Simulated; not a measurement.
# Pb2F: one candidate structure, part 2 of 3

Where does Pb2F go from the start given, anti-LaI2 type (I4/mmm, No. 139)?

DFT PBE, scalar-relativistic, plane waves, PAW. The steps go on from the part before.

**3. Coarse relaxation**

File input.yaml:

```yaml
crystal:
  lattice:
    - [-1.7885897003, 1.7885897003, 6.370881722]
    - [1.7885897003, -1.7885897003, 6.370881722]
    - [1.7885897003, 1.7885897003, -6.370881722]
  atoms:
    - { symbol: Pb, position: [0.365, 0.365, 0.0] }
    - { symbol: Pb, position: [0.635, 0.635, 0.0] }
    - { symbol: F, position: [0.0, 0.0, 0.0] }
basis:
  ecutwfc: 420
kpoints:
  mp_grid: { grid: [6, 6, 6] }
hamiltonian:
  xc: pbe
scf:
  occupations: { method: gaussian, width: 0.1 }
  lower_state_search: "off"
output:
  forces: true
  stress: true
  eigenvalues: true
relax:
  adjacent_minimum: "off"
  f_tol: 0.04
  max_steps: 70
  cell: { stress_tol: 0.4 }
```

Command:

```
dft run input.yaml --threads 1 --pin off --max-ram 2560MiB --backend cpu --events-out ev --progress --plain --runs-dir out
```

The log of the run:

```text
Warning: RAYON_NUM_THREADS=1 ignored (pool sized by the plan → 1); use --threads N
basis.fft_grid_basis auto: the FFT boxes are laid along the combinations [[1, 0, 1], [0, 1, 1], [0, 0, 1]] of the cell's own vectors, 3.577, 3.577 and 6.855 Å long. The dense box has 24×24×48 points. Along the cell's own vectors, as sized, it would have 48×48×48, 4.00 times as many. Of the 16 symmetry operations that the crystal satisfies within crystal.symmetry.tolerance (time reversal apart; of a slab, those that keep its plane) the dense box along the cell's own vectors carries 16, and the one as laid loses 12 of those. basis.fft_grid_basis: typed keeps the cell's own vectors: state it where this run's energies or levels are differenced outside the engine with another run's, or held beside a run that keeps those vectors.
Engine: dft, x86_64-unknown-linux-gnu
Pseudopotentials: kind: paw
Pseudopotential: Pb, paw, valence charge 14, recommended cutoff 420 eV (normal), Pb.paw
Pseudopotential: F, paw, valence charge 7, recommended cutoff 420 eV (normal), F.paw
Functional definition: PBE
  parameter kappa = 0.804
  parameter beta = 0.06672455060314922
  exchange = pbe_x(kappa = kappa, mu = beta*pi^2/3)
  correlation = pbe_c(beta = beta)
Crystal: 3 atoms, lattice volume = 81.523 Å³
Basis set: ecut = 420 eV, 1605 PW (Γ), FFT grids on a1+a3, a2+a3, a3, exchange–correlation on 48×48×96 points (8 copies of the dense FFT grid, shifted against one another)
Bands: 22, of which v1, the nominal top of the filled ones, is band 18 counted from 1 (17 counted from 0)
Symmetry: 16 space group operations
Space group: I4/mmm (ITA 139), of the structure as read, at distance tolerance 4.3e-5 Å
k-points: 30 of 216
Non-local potential: Pb, projectors of the file, l = 0: 2, l = 1: 2, l = 2: 2, l = 3: 2
Non-local potential: F, projectors of the file, l = 0: 2, l = 1: 2, l = 2: 1
PAW form: soft (Blöchl's): semilocal exchange-correlation on the pseudo side does not see the compensation charge
PAW one-centre angular grid: Pb, 590 points (default); XC on 64 Gauss nodes
PAW one-centre angular grid: F, 110 points (default); XC on 64 Gauss nodes
Initial density: superposition of atomic densities (neutral atoms: chi_scale 0, normalization atom), corrected by the library's trained network
Initial wavefunctions: pseudopotential atomic-orbital guess
Functional: x = pbe(κ = 0.804, μ = 0.2195149727645171), c = pbe(β = 0.06672455060314922)
SCF iter   1: F=—  HF=-24620.763306 eV  |F-HF|=—  |Δ(HF+E_count)|=         —  Δρ=1.72e-3  dr2=2.88e-3  ethr=1.77e-3  ⟨swp⟩=6.1  Hψ=3032  notcnv=0
preconditioner: auto → Kerker (q_TF=auto, 2.370 Å⁻¹)  [metal: Δε(μ)=0.027 eV  Ē_g=15.487 eV  σ=0.100 eV  W_gap=0.15  n_scr=20 (ndim 8)  ℏωp=24.3 eV  f_vac=0.000  D(μ)=1.96/eV (n_scr^D=12)]
SCF iter   2: F=—  HF=-24620.761728 eV  |F-HF|=—  |Δ(HF+E_count)|=   1.58e-3  Δρ=9.72e-4  dr2=4.94e-4  ethr=8.24e-6  ⟨swp⟩=2.8  Hψ=1482  notcnv=0
SCF iter   3: F=—  HF=-24620.761832 eV  |F-HF|=—  |Δ(HF+E_count)|=   1.04e-4  Δρ=4.44e-4  dr2=2.33e-4  ethr=1.41e-6  ⟨swp⟩=2.0  Hψ=1152  notcnv=0
SCF iter   4: F=—  HF=-24620.761890 eV  |F-HF|=—  |Δ(HF+E_count)|=   5.82e-5  Δρ=1.23e-4  dr2=1.26e-5  ethr=6.64e-7  ⟨swp⟩=3.0  Hψ=1167  notcnv=0
SCF iter   5: F=—  HF=-24620.761892 eV  |F-HF|=—  |Δ(HF+E_count)|=   1.59e-6  Δρ=1.07e-4  dr2=8.07e-6  ethr=3.59e-8  ⟨swp⟩=2.0  Hψ=1136  notcnv=0
SCF iter   6: F=—  HF=-24620.761888 eV  |F-HF|=—  |Δ(HF+E_count)|=   4.13e-6  Δρ=3.47e-5  dr2=9.57e-7  ethr=2.30e-8  ⟨swp⟩=2.0  Hψ=1016  notcnv=0
SCF iter   7: F=-24620.761888 eV  HF=-24620.761888 eV  |F-HF|=5.00e-8  |Δ(HF+E_count)|=  2.36e-10  Δρ=9.67e-6  dr2=9.11e-8  ethr=2.86e-10  ⟨swp⟩=5.2  Hψ=3344  notcnv=0
SCF 1 converged in 7 iterations: F = -24620.761888 eV  dr2 = 9.11e-8
relax step   1: F+E_penalty+E_count = -24620.76188764 eV  Δ(F+E_penalty+E_count) = +0.000e0 eV  max|allowed force component| = 3.279e-1 eV/Å  Δτ_max = 0.0000 Å  P = -4.899 GPa  Ω = 81.523 Å³  (7 SCF iters, dr2 threshold 1.00e-7 eV, accepted)
Crystal: 3 atoms, lattice volume = 73.033 Å³
Basis set: ecut = 420 eV, 1405 PW (Γ), FFT grids on a1+a3, a2+a3, a3, exchange–correlation on 48×48×96 points (8 copies of the dense FFT grid, shifted against one another)
Initial density: handed on by an earlier stage of this run
Initial wavefunctions: those handed on with the density
iter 1 solved again at ethr=8.40e-4 eV; its pass at ethr=3.10e-3 eV (dr2=2.94e-1 eV) is discarded
SCF iter   1: F=—  HF=-24621.066105 eV  |F-HF|=—  |Δ(HF+E_count)|=         —  Δρ=1.39e-2  dr2=3.00e-1  ethr=8.40e-4  ⟨swp⟩=1.0  Hψ=3979  notcnv=0
preconditioner: auto → Kerker (q_TF=auto, 2.414 Å⁻¹)  [metal: Δε(μ)=0.036 eV  Ē_g=15.815 eV  σ=0.100 eV  W_gap=0.20  n_scr=20 (ndim 8)  ℏωp=25.7 eV  f_vac=0.000  D(μ)=1.32/eV (n_scr^D=2)]
SCF iter   2: F=—  HF=-24621.028188 eV  |F-HF|=—  |Δ(HF+E_count)|=   3.79e-2  Δρ=6.10e-3  dr2=1.08e-1  ethr=8.40e-4  ⟨swp⟩=2.0  Hψ=762  notcnv=0
SCF iter   3: F=—  HF=-24621.006939 eV  |F-HF|=—  |Δ(HF+E_count)|=   2.12e-2  Δρ=2.08e-3  dr2=1.55e-2  ethr=3.08e-4  ⟨swp⟩=1.9  Hψ=870  notcnv=0  defer=6
SCF iter   4: F=—  HF=-24621.003073 eV  |F-HF|=—  |Δ(HF+E_count)|=   3.87e-3  Δρ=9.39e-4  dr2=1.49e-3  ethr=4.44e-5  ⟨swp⟩=1.3  Hψ=827  notcnv=0  defer=6
SCF iter   5: F=—  HF=-24621.002779 eV  |F-HF|=—  |Δ(HF+E_count)|=   2.94e-4  Δρ=2.60e-4  dr2=7.34e-5  ethr=4.25e-6  ⟨swp⟩=2.0  Hψ=783  notcnv=0  defer=8
SCF iter   6: F=—  HF=-24621.002771 eV  |F-HF|=—  |Δ(HF+E_count)|=   7.57e-6  Δρ=7.40e-5  dr2=5.63e-6  ethr=2.10e-7  ⟨swp⟩=2.1  Hψ=868  notcnv=0  defer=8
SCF iter   7: F=—  HF=-24621.002775 eV  |F-HF|=—  |Δ(HF+E_count)|=   3.87e-6  Δρ=2.90e-5  dr2=7.80e-7  ethr=1.61e-8  ⟨swp⟩=2.6  Hψ=1103  notcnv=0  defer=8
SCF iter   8: F=-24621.002775 eV  HF=-24621.002775 eV  |F-HF|=2.56e-8  |Δ(HF+E_count)|=   3.30e-7  Δρ=9.27e-6  dr2=1.03e-7  ethr=8.57e-10  ⟨swp⟩=6.9  Hψ=3133  notcnv=0
SCF 2 converged in 8 iterations: F = -24621.002775 eV  dr2 = 1.03e-7
relax step   2: F+E_penalty+E_count = -24621.00277538 eV  Δ(F+E_penalty+E_count) = -2.409e-1 eV  max|allowed force component| = 1.704e-1 eV/Å  Δτ_max = 0.1104 Å  P = -1.562 GPa  Ω = 73.033 Å³  energy of the carried Pulay correction = +9.347e-3 eV  (8 SCF iters, dr2 threshold 3.00e-7 eV, accepted)
Crystal: 3 atoms, lattice volume = 69.011 Å³
Basis set: ecut = 420 eV, 1371 PW (Γ), FFT grids on a1+a3, a2+a3, a3, exchange–correlation on 48×48×96 points (8 copies of the dense FFT grid, shifted against one another)
iter 1 solved again at ethr=1.44e-4 eV; its pass at ethr=3.10e-3 eV (dr2=5.02e-2 eV) is discarded
SCF iter   1: F=—  HF=-24621.037678 eV  |F-HF|=—  |Δ(HF+E_count)|=         —  Δρ=6.91e-3  dr2=5.03e-2  ethr=1.44e-4  ⟨swp⟩=1.0  Hψ=3911  notcnv=0
preconditioner: auto → Kerker (q_TF=auto, 2.436 Å⁻¹)  [metal: Δε(μ)=0.070 eV  Ē_g=16.125 eV  σ=0.100 eV  W_gap=0.35  n_scr=12 (ndim 8)  ℏωp=26.4 eV  f_vac=0.000  D(μ)=1.02/eV (n_scr^D=2)]
SCF iter   2: F=—  HF=-24621.028530 eV  |F-HF|=—  |Δ(HF+E_count)|=   9.15e-3  Δρ=3.72e-3  dr2=8.08e-3  ethr=1.44e-4  ⟨swp⟩=2.0  Hψ=1273  notcnv=0
SCF iter   3: F=—  HF=-24621.026968 eV  |F-HF|=—  |Δ(HF+E_count)|=   1.56e-3  Δρ=1.64e-3  dr2=5.10e-3  ethr=2.31e-5  ⟨swp⟩=2.0  Hψ=942  notcnv=0
SCF iter   4: F=—  HF=-24621.025302 eV  |F-HF|=—  |Δ(HF+E_count)|=   1.67e-3  Δρ=4.64e-4  dr2=3.27e-4  ethr=1.46e-5  ⟨swp⟩=2.1  Hψ=746  notcnv=0  defer=2
SCF iter   5: F=—  HF=-24621.025273 eV  |F-HF|=—  |Δ(HF+E_count)|=   2.84e-5  Δρ=9.90e-5  dr2=1.49e-5  ethr=9.34e-7  ⟨swp⟩=2.1  Hψ=995  notcnv=0  defer=2
SCF iter   6: F=—  HF=-24621.025234 eV  |F-HF|=—  |Δ(HF+E_count)|=   3.94e-5  Δρ=4.06e-5  dr2=2.42e-6  ethr=4.27e-8  ⟨swp⟩=2.0  Hψ=785  notcnv=0  defer=2
SCF iter   7: F=-24621.025233 eV  HF=-24621.025234 eV  |F-HF|=2.59e-8  |Δ(HF+E_count)|=   2.77e-7  Δρ=9.93e-6  dr2=1.28e-7  ethr=8.57e-10  ⟨swp⟩=5.7  Hψ=3211  notcnv=0
SCF 3 converged in 7 iterations: F = -24621.025233 eV  dr2 = 1.28e-7
relax step   3: F+E_penalty+E_count = -24621.02523348 eV  Δ(F+E_penalty+E_count) = -2.246e-2 eV  max|allowed force component| = 1.524e-1 eV/Å  Δτ_max = 0.0436 Å  P = +1.114 GPa  Ω = 69.011 Å³  energy of the carried Pulay correction = +1.414e-2 eV  (7 SCF iters, dr2 threshold 3.00e-7 eV, accepted)
Crystal: 3 atoms, lattice volume = 70.330 Å³
Basis set: ecut = 420 eV, 1395 PW (Γ), FFT grids on a1+a3, a2+a3, a3, exchange–correlation on 48×48×96 points (8 copies of the dense FFT grid, shifted against one another)
iter 1 solved again at ethr=1.66e-5 eV; its pass at ethr=3.10e-3 eV (dr2=5.80e-3 eV) is discarded
SCF iter   1: F=—  HF=-24621.033954 eV  |F-HF|=—  |Δ(HF+E_count)|=         —  Δρ=2.25e-3  dr2=5.99e-3  ethr=1.66e-5  ⟨swp⟩=1.7  Hψ=3744  notcnv=0
preconditioner: auto → Kerker (q_TF=auto, 2.429 Å⁻¹)  [metal: Δε(μ)=0.019 eV  Ē_g=16.071 eV  σ=0.100 eV  W_gap=0.11  n_scr=20 (ndim 8)  ℏωp=26.2 eV  f_vac=0.000  D(μ)=1.02/eV (n_scr^D=2)]
SCF iter   2: F=—  HF=-24621.032868 eV  |F-HF|=—  |Δ(HF+E_count)|=   1.09e-3  Δρ=1.23e-3  dr2=1.15e-3  ethr=1.66e-5  ⟨swp⟩=2.0  Hψ=1167  notcnv=0
SCF iter   3: F=—  HF=-24621.032667 eV  |F-HF|=—  |Δ(HF+E_count)|=   2.00e-4  Δρ=5.60e-4  dr2=7.68e-4  ethr=3.28e-6  ⟨swp⟩=2.0  Hψ=744  notcnv=0
SCF iter   4: F=—  HF=-24621.032441 eV  |F-HF|=—  |Δ(HF+E_count)|=   2.26e-4  Δρ=1.85e-4  dr2=4.75e-5  ethr=2.19e-6  ⟨swp⟩=1.9  Hψ=714  notcnv=0
SCF iter   5: F=—  HF=-24621.032404 eV  |F-HF|=—  |Δ(HF+E_count)|=   3.71e-5  Δρ=3.71e-5  dr2=2.03e-6  ethr=1.36e-7  ⟨swp⟩=2.7  Hψ=1054  notcnv=0
SCF iter   6: F=-24621.032404 eV  HF=-24621.032404 eV  |F-HF|=1.42e-8  |Δ(HF+E_count)|=   1.79e-7  Δρ=1.43e-5  dr2=2.28e-7  ethr=8.57e-10  ⟨swp⟩=6.8  Hψ=3040  notcnv=0
SCF 4 converged in 6 iterations: F = -24621.032404 eV  dr2 = 2.28e-7
relax step   4: F+E_penalty+E_count = -24621.03240443 eV  Δ(F+E_penalty+E_count) = -7.171e-3 eV  max|allowed force component| = 3.667e-2 eV/Å  Δτ_max = 0.0225 Å  P = +0.138 GPa  Ω = 70.330 Å³  energy of the carried Pulay correction = +1.254e-2 eV  (6 SCF iters, dr2 threshold 3.00e-7 eV, accepted)
Basis set: ecut = 420 eV, 1395 PW (Γ), FFT grids on a1+a3, a2+a3, a3, exchange–correlation on 48×48×90 points (8 copies of the dense FFT grid, shifted against one another)
Initial wavefunctions: pseudopotential atomic-orbital guess (no wavefunctions were taken with the density)
iter 1 solved again at ethr=2.19e-7 eV; its pass at ethr=3.10e-3 eV (dr2=7.66e-5 eV) is discarded
SCF iter   1: F=—  HF=-24621.027111 eV  |F-HF|=—  |Δ(HF+E_count)|=         —  Δρ=4.81e-4  dr2=2.38e-5  ethr=2.19e-7  ⟨swp⟩=3.8  Hψ=5085  notcnv=0
preconditioner: auto → Kerker (q_TF=auto, 2.429 Å⁻¹)  [metal: Δε(μ)=0.009 eV  Ē_g=16.059 eV  σ=0.100 eV  W_gap=0.05  n_scr=20 (ndim 8)  ℏωp=26.2 eV  f_vac=0.000  D(μ)=1.03/eV (n_scr^D=2)]
SCF iter   2: F=—  HF=-24621.027082 eV  |F-HF|=—  |Δ(HF+E_count)|=   2.95e-5  Δρ=2.24e-4  dr2=9.59e-6  ethr=6.80e-8  ⟨swp⟩=2.0  Hψ=1175  notcnv=0
SCF iter   3: F=—  HF=-24621.027084 eV  |F-HF|=—  |Δ(HF+E_count)|=   2.27e-6  Δρ=1.05e-4  dr2=1.12e-6  ethr=2.74e-8  ⟨swp⟩=2.0  Hψ=752  notcnv=0
SCF iter   4: F=—  HF=-24621.027085 eV  |F-HF|=—  |Δ(HF+E_count)|=   9.64e-7  Δρ=5.06e-6  dr2=3.89e-8  ethr=3.20e-9  ⟨swp⟩=2.0  Hψ=1179  notcnv=0
SCF iter   5: F=—  HF=-24621.027085 eV  |F-HF|=—  |Δ(HF+E_count)|=   2.34e-9  Δρ=1.74e-6  dr2=9.51e-9  ethr=1.11e-10  ⟨swp⟩=1.7  Hψ=690  notcnv=0
SCF iter   6: F=-24621.027085 eV  HF=-24621.027085 eV  |F-HF|=3.75e-10  |Δ(HF+E_count)|=   1.36e-9  Δρ=7.83e-7  dr2=6.07e-10  ethr=5.49e-12  ⟨swp⟩=3.9  Hψ=2973  notcnv=0
SCF 5 converged in 6 iterations: F = -24621.027085 eV  dr2 = 6.07e-10
relax step   5: F+E_penalty+E_count = -24621.02708518 eV  Δ(F+E_penalty+E_count) = +5.319e-3 eV  max|allowed force component| = 3.614e-2 eV/Å  Δτ_max = 0.0000 Å  P = -0.026 GPa  Ω = 70.330 Å³  stress off target by 4.86e-1 GPa  SCF on the basis re-selected at this cell (its energy is not comparable with the rows above)  (6 SCF iters)
basis re-selected at this cell: Δ(F+E_penalty+E_count) = +5.319e-3 eV, ΔP = -0.165 GPa vs the last step (what re-selecting the basis moved, of the pressure what is left beyond the Pulay correction that the steps carried, after the strain that the cell walked since its last selection, with what the two solves' SCF thresholds leave and, on support functions, any second-order correction that the steps lacked; it is no measure of the basis error at this ecutwfc). The dense FFT grid was sized anew with the basis: this SCF ran on 24×24×45 points, the steps before it on 24×24×48, so part of this shift can come from that change (see relax.cell in the input reference). This SCF's stress stands 4.86e-1 GPa from its target on what of the cell is left free (relax.cell.stress_tol is 4.00e-1 GPa) and its largest allowed force component is 3.61e-2 eV/Å (relax.f_tol is 4.00e-2 eV/Å): not within both, so this SCF does not close the relaxation
Crystal: 3 atoms, lattice volume = 70.349 Å³
iter 1 solved again at ethr=1.56e-6 eV; its pass at ethr=3.10e-3 eV (dr2=5.46e-4 eV) is discarded
SCF iter   1: F=—  HF=-24621.029144 eV  |F-HF|=—  |Δ(HF+E_count)|=         —  Δρ=6.23e-4  dr2=5.85e-4  ethr=1.56e-6  ⟨swp⟩=2.4  Hψ=3982  notcnv=0
preconditioner: auto → Kerker (q_TF=auto, 2.429 Å⁻¹)  [metal: Δε(μ)=0.032 eV  Ē_g=16.062 eV  σ=0.100 eV  W_gap=0.18  n_scr=20 (ndim 8)  ℏωp=26.2 eV  f_vac=0.000  D(μ)=1.02/eV (n_scr^D=2)]
SCF iter   2: F=—  HF=-24621.029057 eV  |F-HF|=—  |Δ(HF+E_count)|=   8.75e-5  Δρ=3.96e-4  dr2=2.65e-4  ethr=1.56e-6  ⟨swp⟩=1.0  Hψ=660  notcnv=0
SCF iter   3: F=—  HF=-24621.028951 eV  |F-HF|=—  |Δ(HF+E_count)|=   1.06e-4  Δρ=1.36e-4  dr2=1.31e-5  ethr=7.57e-7  ⟨swp⟩=2.8  Hψ=1138  notcnv=0
SCF iter   4: F=—  HF=-24621.028950 eV  |F-HF|=—  |Δ(HF+E_count)|=   1.01e-6  Δρ=1.14e-4  dr2=8.87e-6  ethr=3.73e-8  ⟨swp⟩=2.0  Hψ=1179  notcnv=0
SCF iter   5: F=—  HF=-24621.028949 eV  |F-HF|=—  |Δ(HF+E_count)|=   1.44e-6  Δρ=2.41e-5  dr2=8.55e-7  ethr=2.53e-8  ⟨swp⟩=2.0  Hψ=1167  notcnv=0
SCF iter   6: F=-24621.028949 eV  HF=-24621.028949 eV  |F-HF|=2.18e-8  |Δ(HF+E_count)|=   7.71e-8  Δρ=7.51e-6  dr2=9.20e-8  ethr=8.57e-10  ⟨swp⟩=6.0  Hψ=2689  notcnv=0
SCF 6 converged in 6 iterations: F = -24621.028949 eV  dr2 = 9.20e-8
relax step   6: F+E_penalty+E_count = -24621.02894869 eV  Δ(F+E_penalty+E_count) = -1.864e-3 eV  max|allowed force component| = 8.718e-3 eV/Å  Δτ_max = 0.0021 Å  P = -0.025 GPa  Ω = 70.349 Å³  energy of the carried Pulay correction = -1.719e-5 eV  (6 SCF iters, dr2 threshold 3.00e-7 eV, accepted)
iter 1 solved again at ethr=1.05e-7 eV; its pass at ethr=3.10e-3 eV (dr2=3.67e-5 eV) is discarded
SCF iter   1: F=—  HF=-24621.029067 eV  |F-HF|=—  |Δ(HF+E_count)|=         —  Δρ=4.12e-5  dr2=2.20e-7  ethr=1.05e-7  ⟨swp⟩=3.2  Hψ=5063  notcnv=0
preconditioner: auto → Kerker (q_TF=auto, 2.429 Å⁻¹)  [metal: Δε(μ)=0.036 eV  Ē_g=16.061 eV  σ=0.100 eV  W_gap=0.20  n_scr=20 (ndim 8)  ℏωp=26.2 eV  f_vac=0.000  D(μ)=1.01/eV (n_scr^D=2)]
SCF iter   2: F=—  HF=-24621.029028 eV  |F-HF|=—  |Δ(HF+E_count)|=   3.84e-5  Δρ=2.19e-5  dr2=8.08e-8  ethr=6.29e-10  ⟨swp⟩=2.0  Hψ=1003  notcnv=0
SCF iter   3: F=—  HF=-24621.029029 eV  |F-HF|=—  |Δ(HF+E_count)|=   5.47e-7  Δρ=6.17e-6  dr2=3.21e-8  ethr=2.31e-10  ⟨swp⟩=2.0  Hψ=1180  notcnv=0
SCF iter   4: F=—  HF=-24621.029029 eV  |F-HF|=—  |Δ(HF+E_count)|=   6.39e-9  Δρ=2.34e-6  dr2=7.14e-9  ethr=9.18e-11  ⟨swp⟩=2.0  Hψ=886  notcnv=0
SCF iter   5: F=-24621.029029 eV  HF=-24621.029029 eV  |F-HF|=2.55e-11  |Δ(HF+E_count)|=   2.96e-9  Δρ=5.31e-7  dr2=1.57e-10  ethr=5.49e-12  ⟨swp⟩=3.9  Hψ=2831  notcnv=0
SCF 7 converged in 5 iterations: F = -24621.029029 eV  dr2 = 1.57e-10
relax step   7: F+E_penalty+E_count = -24621.02902886 eV  Δ(F+E_penalty+E_count) = -8.017e-5 eV  max|allowed force component| = 8.607e-3 eV/Å  Δτ_max = 0.0000 Å  P = -0.024 GPa  Ω = 70.349 Å³  stress off target by 2.66e-1 GPa  SCF on the basis re-selected at this cell (its energy is not comparable with the rows above)  (5 SCF iters)
basis re-selected at this cell: Δ(F+E_penalty+E_count) = -8.017e-5 eV, ΔP = +0.001 GPa vs the last step (what re-selecting the basis moved, of the pressure what is left beyond the Pulay correction that the steps carried, after the strain that the cell walked since its last selection, with what the two solves' SCF thresholds leave and, on support functions, any second-order correction that the steps lacked; it is no measure of the basis error at this ecutwfc). This SCF's stress stands 2.66e-1 GPa from its target on what of the cell is left free (relax.cell.stress_tol is 4.00e-1 GPa) and its largest allowed force component is 8.61e-3 eV/Å (relax.f_tol is 4.00e-2 eV/Å): within both
SCF converged after 5 iterations
Free energy (F): -24621.029029 eV
Harris-Foulkes:  -24621.029029 eV  (|F-HF|=2.55e-11)
Internal energy: -24621.023955 eV  (E = F + TS)
E sigma→0 (E₀):  -24621.026492 eV
Entropy (-TS):   -0.005074 eV (-1.691 meV/atom)
Fermi energy:    9.638486 eV
--- Per-component energies (eV) ---
  E_band       = -104.163747
  E_kinetic    = 780.994945
  E_local      = -2537.747161  (includes V_loc(G=0)·N_el)
  E_nonlocal   = 772.792058
  E_hartree    = 989.437614
  E_xc         = -520.972622
  E_vxc        = -366.561462  (∫ρ·V_xc dr)
  E_paw        = -21009.797518  (= ΣΔE_a)
  E_vpaw       = -732.519621  (= ΣTr[D̂ρ^β])
  E_aug_tail   = 0.002149  (compensation charges beyond the density's cutoff)
  E_ewald      = -3095.733418
  E_smearing   = -0.005074  (= −TS)
  E_closure    = 0.000000  (closes the sum)
  Σ components = -24621.029029   (vs F -24621.029029, Δ=0.00e0)
--- Forces (eV/Å), atoms counted from 1 ---
  atom   1  Pb     0.00000000     0.00000000     0.00860746
  atom   2  Pb     0.00000000     0.00000000    -0.00860746
  atom   3  F     -0.00000000     0.00000000     0.00000000
  max |Σ_I F_I| component: 3.47e-18 eV/Å
--- Stress (GPa, compression-positive) ---
        0.097693      -0.000000       0.000000
       -0.000000       0.097693      -0.000000
       -0.000000       0.000000      -0.265908
  P = ⅓ Tr σ = -0.0235 GPa (-0.235 kbar)
--- Band table (eV; the first three rows and the last of 30) ---
  k-point 0: bands = ["-12.6018", "-7.4895", "-7.4247", "-7.3935", "-7.3064", "-7.2409", "-7.2409", "-7.1816", "-7.1590", "-7.1590", "-7.1204", "-1.0746", "1.7437", "5.9638", "5.9638", "6.5783", "7.2447", "13.3952", "13.3952", "15.9402", "15.9767", "15.9767"]
  k-point 1: bands = ["-12.5723", "-7.3946", "-7.3733", "-7.3411", "-7.2732", "-7.2637", "-7.2498", "-7.2136", "-7.1839", "-7.1693", "-7.1465", "-0.5025", "2.2348", "5.5201", "5.7514", "6.1755", "8.4345", "11.1572", "11.7431", "13.5002", "13.8205", "17.2743"]
  k-point 2: bands = ["-12.5177", "-7.3747", "-7.3492", "-7.3364", "-7.3116", "-7.2420", "-7.2095", "-7.1638", "-7.1489", "-7.1446", "-7.1173", "1.0991", "3.3193", "5.2967", "5.6704", "5.7382", "8.4028", "8.8171", "10.6735", "11.6378", "11.9173", "15.6738"]
  k-point 29: bands = ["-12.6002", "-7.5005", "-7.4836", "-7.4136", "-7.3057", "-7.3057", "-7.2029", "-7.1757", "-7.1263", "-7.0914", "-7.0914", "-0.8749", "1.0959", "5.9086", "5.9385", "5.9385", "11.3268", "11.9495", "13.3446", "13.3446", "16.2910", "16.2910"]
--- Relaxed structure (5 steps of the walk, 5 accepted, 2 SCFs on fresh bases) ---
  F+E_penalty+E_count = -24621.02902886 eV   max|allowed force component| = 8.607e-3 eV/Å   (the final SCF, on the basis selected at the relaxed cell)
  cell:  # Å, volume = 70.3486 Å³
    - [-1.7385898742582915, 1.7385898742582915, 5.818365779010818]
    - [1.7385898742582915, -1.7385898742582915, 5.818365779010818]
    - [1.7385898742582915, 1.7385898742582915, -5.818365779010818]
  atoms:
    - { symbol: Pb, position: [0.35815513693325624, 0.35815513693325624, 2.229819230042095e-34] }
    - { symbol: Pb, position: [0.6418448630667437, 0.6418448630667437, 1.5425376220770445e-34] }
    - { symbol: F, position: [-1.5883547549764679e-19, -1.5883547549764727e-19, -2.9331226275930575e-34] }
```

Wall time 20 s (1 thread of Intel Xeon Platinum 8375C at 2.90GHz (Ice Lake), shared host); peak memory 0.42 GiB.

Relaxation path:

| step | energy from step 1 (eV/cell) | largest force component (eV/Å) | pressure (GPa) | volume (Å³) |
| --- | --- | --- | --- | --- |
| 1 | 0.0000 | 0.3279 | -4.90 | 81.52 |
| 2 | -0.2409 | 0.1704 | -1.56 | 73.03 |
| 3 | -0.2633 | 0.1524 | 1.11 | 69.01 |
| 4 | -0.2705 | 0.0367 | 0.14 | 70.33 |
| 5 | -0.2652 | 0.0361 | -0.03 | 70.33 |
| 6 | -0.2671 | 0.0087 | -0.02 | 70.35 |
| 7 | -0.2671 | 0.0086 | -0.02 | 70.35 |

Step 1 is the start. Steps 5, 7 each repeat the geometry before them on a plane-wave basis chosen anew, so the energy can jump there without any move.

Lengths and angles in the start's conventional setting:

|  | before | after | change |
| --- | --- | --- | --- |
| a (Å) | 3.577 | 3.477 | -2.8 % |
| b (Å) | 3.577 | 3.477 | -2.8 % |
| c (Å) | 12.742 | 11.637 | -8.7 % |
| volume (Å³/atom) | 27.17 | 23.45 | -13.7 % |
| shortest distance (Å) | 3.059 | 2.961 | -3.2 % |
| space group (0.01 Å) | I4/mmm | I4/mmm | same |

Forces and stress were held to the start's 16 operations: a distortion of lower symmetry was not tested.

(Continued in part 3 of 3.)
